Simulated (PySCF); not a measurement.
**BSi2H5O2 (SMILES B1O[SiH2][SiH2]O1): HF/pc-1**

Aim: the vertical singlet–triplet gap of BSi2H5O2 at HF/pc-1, from 2 runs. The job is set up through a Python script.

Program for the calculation: PySCF 2.14.0.

## (1) The system as given

BSi2H5O2: 10 atoms, total charge 0, spin state singlet. As SMILES, `B1O[SiH2][SiH2]O1`. The coordinates come from a GFN2-xTB relaxation. This is one conformer, not always the lowest.

Bond lengths: B1–O2 1.348 Å, O2–Si3 1.656 Å, Si3–Si4 2.322 Å, B1–O5 1.348 Å, Si4–O5 1.656 Å, B1–H6 1.171 Å, Si3–H7 1.466 Å, Si3–H8 1.465 Å, Si4–H9 1.465 Å, Si4–H10 1.465 Å. Some angles: B1–O2–Si3 120.9°, O2–B1–O5 118.5°, O2–Si3–Si4 89.9°, Si3–Si4–O5 89.9°, B1–O5–Si4 120.8°, O2–B1–H6 120.7°, O5–B1–H6 120.8°, O2–Si3–H7 103.7°, O2–Si3–H8 103.7°, Si4–Si3–H7 120.5°.

## (2) A single-point energy at HF/pc-1

Contents of start.xyz:

```xyz
10

B     -1.479610     0.349090    -0.376610
O     -1.119430    -0.920330    -0.102800
Si     0.444310    -1.292580     0.295900
Si     1.027390     0.944790     0.078150
O     -0.538350     1.312400    -0.316990
H     -2.585350     0.609290    -0.660260
H      0.839940    -2.266840    -0.724980
H      0.329270    -1.899920     1.623920
H      1.794660     1.403000    -1.083170
H      1.287170     1.761110     1.266830
```

Contents of calc.py:

```python
from pyscf import gto

system = gto.M(
    atom='start.xyz',
    max_memory=1860,
    verbose=3,
    charge=0,
    basis='pc-1',
)

myscf = system.RHF()
myscf.conv_tol = 1e-10
myscf.kernel()
if not myscf.converged:
    myscf = myscf.newton().run(myscf.mo_coeff, myscf.mo_occ)

e_final = myscf.e_tot
print('E = %.10f Eh' % e_final)
```

Command:

```sh
$ OMP_NUM_THREADS=1 python calc.py
```

The log of the run:

```text
converged SCF energy = -755.278162790969
E = -755.2781627910 Eh
```

Run time: 2.9 s. Hardware: 1 thread of Arm Neoverse V1, shared host; peak memory 0.23 GiB.

## (3) The triplet

Contents of calc.py:

```python
from pyscf import gto

system = gto.M(
    atom='''
B     -1.479610     0.349090    -0.376610
O     -1.119430    -0.920330    -0.102800
Si     0.444310    -1.292580     0.295900
Si     1.027390     0.944790     0.078150
O     -0.538350     1.312400    -0.316990
H     -2.585350     0.609290    -0.660260
H      0.839940    -2.266840    -0.724980
H      0.329270    -1.899920     1.623920
H      1.794660     1.403000    -1.083170
H      1.287170     1.761110     1.266830
''',
    max_memory=1860,
    charge=0,
    basis='pc-1',
    spin=2,
    verbose=3,
)

mf = system.UHF()
mf.conv_tol = 1e-10
mf.kernel()
if not mf.converged:
    mf = mf.newton().run(mf.mo_coeff, mf.mo_occ)

energy = mf.e_tot
print('E = %.10f Eh' % energy)
```

Command:

```sh
$ OMP_NUM_THREADS=1 python calc.py
```

The log of the run:

```text
WARN: HOMO 0.020856881019816 >= LUMO -0.292230125025984

converged SCF energy = -755.056376420883  <S^2> = 2.0060719  2S+1 = 3.0040452
E = -755.0563764209 Eh
```

Wall time 6 s (1 thread of Arm Neoverse V1, shared host); peak memory 0.23 GiB.

## (4) What came out

Level: HF/pc-1.

| quantity | value |
| --- | --- |
| singlet: total energy | -755.27816 Eh |
| singlet: dipole moment | 3.16 D |
| singlet: HOMO energy | -11.23 eV |
| singlet: LUMO energy | 2.26 eV |
| singlet: HOMO–LUMO gap | 13.48 eV |
| triplet: total energy | -755.05638 Eh |
| triplet: dipole moment | 1.44 D |
| triplet: HOMO energy (highest over α and β) | -4.67 eV |
| triplet: LUMO energy (lowest over α and β) | -2.90 eV |
| triplet: ⟨S²⟩ | 2.006 |
| vertical energy of the triplet above the singlet | 6.035 eV |

In words: At this shape the triplet lies 6.04 eV (582 kJ/mol) above the singlet. Mulliken charges (singlet) run from -0.77 on O5 to +0.75 on B1.
